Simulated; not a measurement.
**GaB5Sb6: from a guess to a relaxed structure**

The task: take a trial cell of GaB5Sb6 to zero force and stress.

Method: DFT PBE, scalar-relativistic, plane waves, PAW.

## 1. The starting structure

The structure is orthorhombic, space group C222 (No. 21). Conventional cell: a = 5.412 Å, b = 16.235 Å, c = 5.412 Å, α = 90.00°, β = 90.00°, γ = 90.00°. Around Ga (site symmetry 222) lie 4 Sb at 2.34 Å. B (site symmetry 2) is surrounded by 4 Sb at 2.34 Å. Around B (site symmetry 222) lie 4 Sb at 2.34 Å. Sb (site symmetry 1) has 1 Ga at 2.34 Å and 3 B at 2.34 Å as nearest neighbours. Sb (site symmetry 2) is surrounded by 4 B at 2.34 Å.

As a file:

```xyz
12
Lattice="2.7058 -8.1173 0.0000 2.7058 8.1173 0.0000 0.0000 0.0000 5.4115" Properties=species:S:1:pos:R:3 pbc="T T T"
Ga    0.0000    0.0000    2.7058
B     2.7058   -5.4115    0.0000
B     2.7058    0.0000    0.0000
B     2.7058   -2.7058    2.7058
B     2.7058    5.4115    0.0000
B     2.7058    2.7058    2.7058
Sb    4.0587   -1.3529    1.3529
Sb    1.3529   -4.0587    1.3529
Sb    4.0587    1.3529    4.0587
Sb    1.3529    1.3529    1.3529
Sb    1.3529   -1.3529    4.0587
Sb    1.3529    4.0587    4.0587
```

The start is an ordering of an alloy on its end members' structure types: elements ordered on the sites of the GaSb type, B/Ga on Ga (C222, No. 21).

## 2. The guess as it stands, on a coarse mesh

Contents of input.yaml:

```yaml
crystal:
  lattice:
    - [2.70576726, -8.11730178, 0.0]
    - [2.70576726, 8.11730178, 0.0]
    - [0.0, 0.0, 5.41153452]
  atoms:
    - { symbol: Ga, position: [0.0, 0.0, 0.5] }
    - { symbol: B, position: [0.83333333, 0.16666667, 0.0] }
    - { symbol: B, position: [0.5, 0.5, 0.0] }
    - { symbol: B, position: [0.66666667, 0.33333333, 0.5] }
    - { symbol: B, position: [0.16666667, 0.83333333, 0.0] }
    - { symbol: B, position: [0.33333333, 0.66666667, 0.5] }
    - { symbol: Sb, position: [0.83333333, 0.66666667, 0.25] }
    - { symbol: Sb, position: [0.5, 0.0, 0.25] }
    - { symbol: Sb, position: [0.66666667, 0.83333333, 0.75] }
    - { symbol: Sb, position: [0.16666667, 0.33333333, 0.25] }
    - { symbol: Sb, position: [0.33333333, 0.16666667, 0.75] }
    - { symbol: Sb, position: [0.0, 0.5, 0.75] }
basis:
  ecutwfc: 420
kpoints:
  mp_grid: { grid: [4, 4, 4] }
hamiltonian:
  xc: pbe
scf:
  occupations: { method: gaussian, width: 0.1 }
  lower_state_search: "off"
output:
  forces: true
  stress: true
  eigenvalues: true
```

The run is started by

```sh
$ dft run input.yaml --threads 1 --pin off --max-ram 2560MiB --backend cpu --events-out ev --progress --plain --runs-dir out
```

Log, shortened:

```text
Warning: RAYON_NUM_THREADS=1 ignored (pool sized by the plan → 1); use --threads N
[...]
Pseudopotentials: kind: paw
Pseudopotential: Ga, paw, valence charge 13, recommended cutoff 420 eV (normal), Ga.paw
Pseudopotential: B, paw, valence charge 3, recommended cutoff 420 eV (normal), B.paw
Pseudopotential: Sb, paw, valence charge 15, recommended cutoff 420 eV (normal), Sb.paw
Functional definition: PBE
[...]
Crystal: 12 atoms, lattice volume = 237.713 Å³
Basis set: ecut = 420 eV, 4597 PW (Γ), exchange–correlation on 120×120×80 points (8 copies of the dense FFT grid, shifted against one another)
Bands: 71, of which v1, the nominal top of the filled ones, is band 59 counted from 1 (58 counted from 0)
[...]
Entropy (-TS):   -0.000001 eV (-0.000 meV/atom)
Fermi energy:    10.212034 eV
[...]
--- Forces (eV/Å), atoms counted from 1 ---
  atom   1  Ga     0.00000000     0.00000000     0.00000000
  atom   2  B      0.00000000     0.11462499     0.00000000
  atom   3  B      0.00000000     0.00000000     0.00000000
  atom   4  B      0.00000000    -0.10387417     0.00000000
  atom   5  B      0.00000000    -0.11462499     0.00000000
  atom   6  B      0.00000000     0.10387417     0.00000000
  atom   7  Sb    -2.26250669    -2.23069473    -2.24601633
  atom   8  Sb     0.00000000     0.00000000     0.07892226
[...]
--- Stress (GPa, compression-positive) ---
        2.813071       0.000000       0.000000
        0.000000       2.737793       0.000000
        0.000000       0.000000       2.806856
  P = ⅓ Tr σ = 2.7859 GPa (27.859 kbar)
--- Band table (eV; the first three rows and the last of 21) ---
[...]
```

Wall time 14 s (1 thread of Intel Xeon 6975P-C (Granite Rapids), shared host); peak memory 0.63 GiB.

Read-out: pressure 2.8 GPa, largest force 3.89 eV/Å, gap on this mesh 0.56 eV. A cheap, loose relaxation comes first.

(Continued in part 2 of 3.)
